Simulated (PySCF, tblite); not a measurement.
# C₃H₁₃ClGe₂Si: geometry, infrared bands and NMR shifts

Wanted: the infrared bands and NMR shifts of C₃H₁₃ClGe₂Si (`CC[C@@H](Cl)[Ge@@H]([SiH3])[GeH3]`), by calculation.

The runs use tblite 0.8.0 and PySCF 2.14.0, with density-fitted response routines of our own; the level of theory stands in each step. All values are computed, except where a source is named. Atoms count from 0, in the outputs and in this text.

**1. The starting structure**

20 atoms, charge 0, multiplicity 1; geometry from: force field or distance geometry start.

Bonds of the start (Å): C0–C1 1.52, C1–C2 1.49, C2–Cl3 1.78, C2–Ge4 1.91, Ge4–Si5 2.30, Ge4–Ge6 2.38, C0–H7 1.12, C0–H8 1.10, C0–H9 1.12, C1–H10 1.09, C1–H11 1.13, C2–H12 1.12, Ge4–H13 1.56, Si5–H14 1.47, Si5–H15 1.49, Si5–H16 1.47, Ge6–H17 1.57, Ge6–H18 1.55, Ge6–H19 1.54.

**2. Relaxing the molecule with GFN2-xTB**

What the job is given:

```
{"job": {"kind": "relax", "xc": "GFN2-xTB", "basis": "xTB"}, "charge": 0, "multiplicity": 1}
C     -1.529600    -0.933300     0.958700
C     -1.856800    -0.357300    -0.414600
C     -0.714900    -0.479400    -1.369000
Cl    -1.210000     0.224500    -2.923400
Ge     0.929000     0.295500    -0.785700
Si     0.737900     2.386500     0.150600
Ge     2.091800    -1.089500     0.766600
H     -0.712400    -0.323600     1.430000
H     -1.257600    -1.995700     0.932100
H     -2.430900    -0.800900     1.616400
H     -2.159200     0.681200    -0.296400
H     -2.744600    -0.947200    -0.782100
H     -0.548600    -1.572700    -1.558800
H      1.851100     0.461100    -2.035400
H      0.309800     2.365400     1.555600
H      2.116500     2.944500     0.191800
H     -0.031500     3.325700    -0.671900
H      1.458200    -2.521400     0.833900
H      3.542300    -1.248300     0.254800
H      2.154400    -0.404600     2.143900
```

Command:

```sh
OMP_NUM_THREADS=1 python probes_run.py task.json out
```

The driver reads the jobs from task.json and runs them one after another.

What it wrote:

```text
step      E/eV     max force
  0    -630.73316    1.938
  1    -630.90513    0.786
  2    -630.97530    0.546
  3    -631.00949    0.464
  4    -631.04487    0.456
  5    -631.07344    0.417
  6    -631.09482    0.343
  7    -631.10721    0.236
  8    -631.11599    0.246
  9    -631.12333    0.251
 10    -631.12869    0.233
 11    -631.13267    0.180
 12    -631.13699    0.218
 13    -631.14206    0.212
 14    -631.14653    0.150
 15    -631.14938    0.138
 16    -631.15103    0.097
 17    -631.15219    0.099
 18    -631.15323    0.083
 19    -631.15415    0.079
 20    -631.15490    0.069
 21    -631.15558    0.067
 22    -631.15630    0.075
 23    -631.15719    0.075
 24    -631.15834    0.106
 25    -631.15966    0.110
 26    -631.16091    0.080
 27    -631.16195    0.073
 28    -631.16301    0.083
 29    -631.16442    0.095
 30    -631.16643    0.128
 31    -631.16884    0.146
 32    -631.17095    0.125
 33    -631.17237    0.077
 34    -631.17342    0.078
 35    -631.17452    0.091
 36    -631.17579    0.104
 37    -631.17710    0.093
 38    -631.17827    0.082
 39    -631.17930    0.086
 40    -631.18025    0.086
 41    -631.18120    0.092
 42    -631.18212    0.076
 43    -631.18287    0.054
 44    -631.18342    0.048
 45    -631.18383    0.052
 46    -631.18414    0.050
 47    -631.18439    0.043
 48    -631.18463    0.041
 49    -631.18488    0.047
 50    -631.18511    0.045
 51    -631.18528    0.031
 52    -631.18540    0.029
 53    -631.18552    0.030
 54    -631.18567    0.033
 55    -631.18584    0.038
 56    -631.18602    0.033
 57    -631.18618    0.034
 58    -631.18631    0.031
 59    -631.18644    0.026
 60    -631.18654    0.027
 61    -631.18662    0.021
 62    -631.18667    0.017
 63    -631.18673    0.018
 64    -631.18680    0.023
 65    -631.18689    0.024
 66    -631.18698    0.023
 67    -631.18708    0.020
 68    -631.18716    0.021
 69    -631.18722    0.022
 70    -631.18728    0.020
 71    -631.18735    0.021
 72    -631.18744    0.022
 73    -631.18751    0.019
 74    -631.18755    0.016
 75    -631.18758    0.013
 76    -631.18761    0.017
 77    -631.18766    0.021
 78    -631.18772    0.021
 79    -631.18777    0.016
 80    -631.18780    0.014
 81    -631.18784    0.016
 82    -631.18789    0.019
 83    -631.18793    0.020
 84    -631.18797    0.014
 85    -631.18800    0.014
 86    -631.18803    0.016
 87    -631.18806    0.016
 88    -631.18807    0.012
 89    -631.18809    0.007
```

Along the way: (not every step is listed)

| step | energy from step 0 (eV) | largest force (eV/Å) |
| --- | --- | --- |
| 0 | 0.0000 | 1.9384 |
| 1 | -0.1720 | 0.7861 |
| 2 | -0.2421 | 0.5457 |
| 3 | -0.2763 | 0.4636 |
| 4 | -0.3117 | 0.4560 |
| 5 | -0.3403 | 0.4172 |
| 6 | -0.3617 | 0.3434 |
| 7 | -0.3741 | 0.2357 |
| 8 | -0.3828 | 0.2458 |
| 15 | -0.4162 | 0.1377 |
| 22 | -0.4231 | 0.0747 |
| 29 | -0.4313 | 0.0954 |
| 36 | -0.4426 | 0.1039 |
| 43 | -0.4497 | 0.0536 |
| 50 | -0.4520 | 0.0454 |
| 57 | -0.4530 | 0.0337 |
| 64 | -0.4536 | 0.0233 |
| 71 | -0.4542 | 0.0214 |
| 78 | -0.4546 | 0.0208 |
| 84 | -0.4548 | 0.0136 |
| 85 | -0.4548 | 0.0145 |
| 86 | -0.4549 | 0.0160 |
| 87 | -0.4549 | 0.0157 |
| 88 | -0.4549 | 0.0117 |
| 89 | -0.4549 | 0.0068 |

Distances of close pairs at the start and the end, largest changes first:

| bond | before (Å) | after (Å) | change (Å) |
| --- | --- | --- | --- |
| C2–Ge4 | 1.909 | 2.008 | +0.099 |
| Ge6–H17 | 1.567 | 1.505 | -0.063 |
| Ge4–Si5 | 2.299 | 2.362 | +0.063 |
| Ge6–H18 | 1.546 | 1.502 | -0.044 |
| Ge4–H13 | 1.562 | 1.524 | -0.038 |
| C0–H9 | 1.124 | 1.087 | -0.036 |
| Ge6–H19 | 1.539 | 1.504 | -0.035 |
| C1–H11 | 1.127 | 1.094 | -0.033 |

The end geometry stands in the next job.

**3. Vibrational analysis with GFN2-xTB**

What the job is given:

```
{"job": {"kind": "ir", "xc": "GFN2-xTB", "basis": "xTB"}, "charge": 0, "multiplicity": 1}
C     -1.548133    -0.955788     1.008754
C     -1.828109    -0.285281    -0.328931
C     -0.669425    -0.469737    -1.288581
Cl    -1.058913     0.341945    -2.831547
Ge     1.059341     0.368262    -0.704393
Si     0.658281     2.580021     0.019824
Ge     2.170135    -1.234330     0.721275
H     -0.687447    -0.497342     1.499200
H     -1.340850    -2.015424     0.869843
H     -2.406965    -0.857125     1.668060
H     -1.996941     0.784560    -0.174735
H     -2.738954    -0.705748    -0.765707
H     -0.550364    -1.526950    -1.535145
H      1.869409     0.328100    -1.994998
H      0.076162     2.546498     1.364895
H      1.913252     3.329052     0.070041
H     -0.275596     3.248524    -0.882394
H      1.557194    -2.608098     0.688526
H      3.619543    -1.474497     0.408346
H      2.173230    -0.885964     2.184630
```

What it wrote:

```text
mode    cm-1     km/mol
  1      34.0      1.09
  2      51.2      0.02
  3      61.7      0.77
  4      68.6      1.17
  5      76.5      0.99
  6      87.5      0.67
  7     100.5      0.64
  8     153.4      4.79
  9     180.1      4.62
 10     229.3      0.95
 11     238.4     11.47
 12     317.2      6.65
 13     348.8      0.91
 14     363.0     10.28
 15     370.1     19.28
 16     384.1     15.65
 17     460.0     17.45
 18     461.7     20.94
 19     531.9     23.10
 20     607.8    498.82
 21     664.2    293.52
 22     741.1     57.84
 23     770.0    474.99
 24     777.4    204.57
 25     780.4    122.50
 26     806.4    491.14
 27     834.7      4.74
 28     875.1    119.14
 29     877.6    124.40
 30     946.4      3.46
 31    1031.0      9.29
 32    1087.1      0.53
 33    1125.3      3.97
 34    1149.5      9.77
 35    1222.3      3.23
 36    1269.0      0.99
 37    1332.3      0.95
 38    1406.2      2.89
 39    1483.0      2.17
 40    1493.1      4.71
 41    1494.8      5.74
 42    1827.1    377.79
 43    1896.0    305.37
 44    1989.5    528.58
 45    2001.0    525.58
 46    2230.5    234.98
 47    2260.6    265.55
 48    2280.2    284.23
 49    2916.4     14.81
 50    2944.0     27.20
 51    2957.9     27.53
 52    2977.9     80.19
 53    3022.2     25.55
 54    3040.3     23.21
```

The strongest bands and the atoms that carry them (share of the mass-weighted mode):

| cm⁻¹ | km/mol | atoms |
| --- | --- | --- |
| 608 | 498.8 | H13 77 % |
| 664 | 293.5 | H13 86 % |
| 770 | 475.0 | H16 33 %, H15 29 %, H14 20 % |
| 806 | 491.1 | H17 27 %, H18 26 %, H19 25 % |
| 1827 | 377.8 | H13 96 % |
| 1896 | 305.4 | H17 38 %, H19 32 %, H18 27 % |
| 1990 | 528.6 | H17 53 %, H19 43 % |
| 2001 | 525.6 | H18 69 %, H19 23 % |

**4. Nuclear shieldings: PBE0/pcSseg-1**

Settings changed since step 3:

```diff
@@ -1,2 +1,2 @@
-{"job": {"kind": "ir", "xc": "GFN2-xTB", "basis": "xTB"}, "charge": 0, "multiplicity": 1}
+{"job": {"kind": "nmr", "xc": "PBE0", "basis": "pcSseg-1"}, "charge": 0, "multiplicity": 1}
 C     -1.548133    -0.955788     1.008754
```

Method: GIAO PBE0/pcSseg-1 NMR shielding, non-relativistic, gas phase.

What it wrote:

```text
coarse grid: 75240 points
cycle   1  E = -5024.3154351383  dE = -1.012e+00  |g| = 1.189e+00  |ddm| = 4.148e+00
cycle   2  E = -5024.2914065322  dE =  2.403e-02  |g| = 1.153e+00  |ddm| = 1.181e+00
cycle   3  E = -5024.4068593965  dE = -1.155e-01  |g| = 1.149e-01  |ddm| = 7.794e-01
cycle   4  E = -5024.4086122754  dE = -1.753e-03  |g| = 2.733e-02  |ddm| = 1.414e-01
cycle   5  E = -5024.4088019049  dE = -1.896e-04  |g| = 6.000e-03  |ddm| = 3.949e-02
cycle   6  E = -5024.4088075284  dE = -5.623e-06  |g| = 2.209e-03  |ddm| = 7.181e-03
final grid: 153208 points
cycle   7  E = -5024.4088675818  dE =  1.029e-06  |g| = 3.093e-03  |ddm| = 5.905e-03
cycle   8  E = -5024.4088643461  dE =  3.236e-06  |g| = 4.770e-03  |ddm| = 7.494e-03
cycle   9  E = -5024.4088698821  dE = -5.536e-06  |g| = 3.145e-04  |ddm| = 4.583e-03
cycle  10  E = -5024.4088699065  dE = -2.441e-08  |g| = 5.599e-05  |ddm| = 4.019e-04
cycle  11  E = -5024.4088699069  dE = -3.492e-10  |g| = 2.940e-06  |ddm| = 3.594e-05
converged SCF energy = -5024.4088699069

GIAO shielding tensors (ppm)
atom      isotropic    diamagn.    paramagn.     s11        s22        s33       span
  0 C      169.048     249.901     -80.852    158.265    167.786    181.094     22.829
  1 C      149.245     248.490     -99.245    131.045    148.693    167.997     36.952
  2 C      130.161     249.027    -118.866    103.788    126.856    159.838     56.050
  3 Cl     768.280    1147.771    -379.492    542.807    727.623   1034.408    491.601
  4 Ge    1553.942    2757.771   -1203.829   1465.172   1494.934   1701.719    236.546
  5 Si     461.981     879.659    -417.678    453.234    461.728    470.981     17.747
  6 Ge    1673.795    2755.337   -1081.542   1625.212   1657.200   1738.974    113.762
  7 H       31.007      32.843      -1.836     25.987     32.106     34.928      8.941
  8 H       30.805      31.323      -0.518     26.839     29.208     36.370      9.531
  9 H       30.372      29.284       1.087     25.420     27.018     38.677     13.257
 10 H       30.146      31.794      -1.648     27.065     29.735     33.639      6.574
 11 H       29.464      30.179      -0.716     23.882     28.507     36.002     12.119
 12 H       28.135      32.241      -4.106     23.547     28.743     32.116      8.569
 13 H       27.459      30.617      -3.158     20.286     23.563     38.526     18.240
 14 H       28.037      28.412      -0.375     23.890     26.463     33.757      9.868
 15 H       28.107      28.023       0.084     23.954     25.336     35.031     11.076
 16 H       27.728      28.158      -0.430     22.991     26.669     33.525     10.534
 17 H       28.407      29.597      -1.190     20.939     24.471     39.810     18.870
 18 H       28.345      28.942      -0.597     21.003     22.274     41.757     20.754
 19 H       28.463      28.978      -0.515     21.459     23.468     40.462     19.003
```

Wall time 1.7 min (1 thread of Arm Neoverse V1, shared host); peak memory 1.1 GiB.

The references, computed at this level on geometries of the same kind, shield at (ppm): ¹H TMS 31.72, ¹³C TMS 186.9, ²⁹Si TMS 349.2, ⁷³Ge GeMe4 1331, ³⁵Cl HCl 950. Their shielding less the atom's gives the shift. The references are single molecules in the gas phase. Atoms listed in one row are averaged.

| atoms | environment | σ (ppm) | δ (ppm) |
| --- | --- | --- | --- |
| C2 | sp3 CH bonded to Cl and Ge | 130.2 | 56.8 |
| C1 | sp3 CH2 | 149.2 | 37.7 |
| C0 | methyl carbon | 169.0 | 17.9 |
| H13 | hydrogen on a germanium bonded to C, Ge, Si | 27.46 | 4.26 |
| H14, H15, H16 | hydrogen on a silicon bonded to Ge | 27.96 | 3.76 |
| H12 | hydrogen on an sp3 CH bonded to Cl and Ge | 28.14 | 3.58 |
| H17, H18, H19 | hydrogen on a germanium bonded to Ge | 28.40 | 3.31 |
| H11 | hydrogen on an sp3 CH2 | 29.46 | 2.25 |
| H10 | hydrogen on an sp3 CH2 | 30.15 | 1.57 |
| H7, H8, H9 | hydrogen on a methyl carbon | 30.73 | 0.99 |
| Cl3 | chlorine bonded to C | 768 | 181 |
| Ge4 | germanium bonded to C, Ge, Si, H | 1554 | -223 |
| Ge6 | germanium bonded to Ge, 3 H | 1674 | -343 |
| Si5 | silicon bonded to Ge, 3 H | 462.0 | -112.8 |

The run also stored atomic charges by several schemes (e):

| atoms | Mulliken | IAO | Hirshfeld | ESP fit |
| --- | --- | --- | --- | --- |
| C0 | -0.29 | -0.41 | -0.11 | -0.22 |
| C1 | -0.19 | -0.25 | -0.08 | 0.10 |
| C2 | -0.49 | -0.30 | -0.07 | -0.37 |
| Cl3 | -0.11 | -0.11 | -0.06 | -0.14 |
| Ge4 | -0.10 | 0.23 | 0.17 | 0.16 |
| Si5 | 0.40 | 0.32 | 0.22 | 0.21 |
| Ge6 | 0.01 | 0.19 | 0.19 | 0.07 |

Mayer bond orders: C0–C1 1.05, C1–C2 0.97, C2–Cl3 0.97, C2–Ge4 0.81, Ge4–Si5 0.88, Ge4–Ge6 0.91.

Orbitals, density, ELF and potential are computed afterwards from the orbital file.

Frontier orbitals at PBE0/pcSseg-1, with the share of their density that lies nearest to each atom:

| orbital | energy (eV) | lies on |
| --- | --- | --- |
| HOMO | -7.61 | Cl3 41 %; Ge4 15 %; C2 15 % |
| LUMO | -0.50 | Ge4 22 %; Ge6 11 %; Si5 11 % |

ELF in a plane through or near 5 of the atoms.

Ten even steps from ' ' (0.00) to '@' (1.00):
```
                                                        
                                                        
                                                        
                          ..----..                      
                          --##**--::....                
              ::**##::    ..++++==--====::....          
            ..%%@@@@@@##    ..--::..::--==::..          
            ..**@@@@@@**::    ::--::::----..            
              --++::==****--  ::==++==--..              
              ::**##****++..  ::======::..              
            ..::==**++--    ..--==++--..                
            ..::##@@@@##..  ::**####**--..              
              --@@@@@@@@..  ::==..  ..==##%%%%==..      
              ::%%@@%%==    ::..**%%++**@@@@@@@@++      
                          ++@@@@++..::%%@@@@@@@@++      
                        ::%%@@@@@@@@====%%@@@@++..      
                        ..%%@@@@@@##::  ......          
                          ..++**==::                    
                                                        
                                                        
```
The map spans 11.2 Å across and 11.8 Å up, centred on the molecule. Atoms in the plane (x, y in Å): C0 (-1.7, 0.8), Si5 (1.4, -2.1), H8 (-1.8, 1.7), H10 (-1.6, -1.3), H15 (2.9, -2.4).

log10 of the density (e/Å³) in the same plane.

Ten even steps from ' ' (-4.0) to '@' (2.5):
```
                                                        
                                                        
                          ....::::::........            
                      ....::::------::::::::....        
              ..........::----========------::::..      
          ..::::--------::--====++++++++====--::::..    
        ..::--==++++++==----====++****++++==--::::..    
        ..::--==******++========++++++++====--::::..    
      ..::--==++********++========++++====--::::..      
      ..::--==++******++++==============----::....      
      ..::--====++**++++================--::::..        
      ..::----==++**++++==--====++++++====--::::..      
      ....::--==++++++++==--==++++**++++++==----::..    
          ..::----======----==++##@@##++**++==--::..    
              ..::::::::--==++++++++++++++++==--::..    
                  ....::--==++++++++========--::::..    
                    ....::--========------::::....      
                        ..::::----::::::......          
                            ..........                  
                                                        
```
The map spans 11.2 Å across and 11.8 Å up, centred on the molecule. Atoms in the plane (x, y in Å): C0 (-1.7, 0.8), Si5 (1.4, -2.1), H8 (-1.8, 1.7), H10 (-1.6, -1.3), H15 (2.9, -2.4).

On the surface of density 0.002 e/bohr³ the electrostatic potential runs from -0.71 V near Cl3 to 0.98 V near H15.

**5. Summary of results**

| quantity | value |
| --- | --- |
| strongest single infrared mode (GFN2-xTB) | 1990 cm⁻¹, 529 km/mol |
| zero-point energy (GFN2-xTB) | 85.3 kcal/mol |
| ¹³C shifts against TMS (PBE0/pcSseg-1) | 56.8, 37.7, 17.9 ppm |
| ¹H shifts against TMS (PBE0/pcSseg-1, means over atoms taken as alike) | 4.26, 3.76, 3.58, 3.31, 2.25, 1.57, 0.99 ppm |
| ³⁵Cl shifts against HCl (PBE0/pcSseg-1) | 181 ppm |
| ⁷³Ge shifts against GeMe4 (PBE0/pcSseg-1) | -223, -343 ppm |
| ²⁹Si shifts against TMS (PBE0/pcSseg-1) | -112.8 ppm |
| surface potential, least and greatest | -0.71 V and 0.98 V |

Over 89 steps the energy fell by 0.455 eV; of the close pairs, C2–Ge4 changed most, 1.909 to 2.008 Å. All 54 modes are real, so the xTB geometry is a minimum. The strongest single mode, at 1990 cm⁻¹, moves mainly H17 and H19. Unscaled tight-binding wavenumbers are off by several per cent, some by more. Its intensities can rank the bands wrongly. At PBE0/pcSseg-1: The widest tensor belongs to Cl3: span 492 ppm, with a paramagnetic part of -379 ppm. By nearest atom (PBE0/pcSseg-1), the HOMO sits on Cl3 41 %; Ge4 15 % and the LUMO on Ge4 22 %; Ge6 11 %. Spin-orbit coupling is left out, which matters for shieldings and couplings at and beside the heavy atoms.
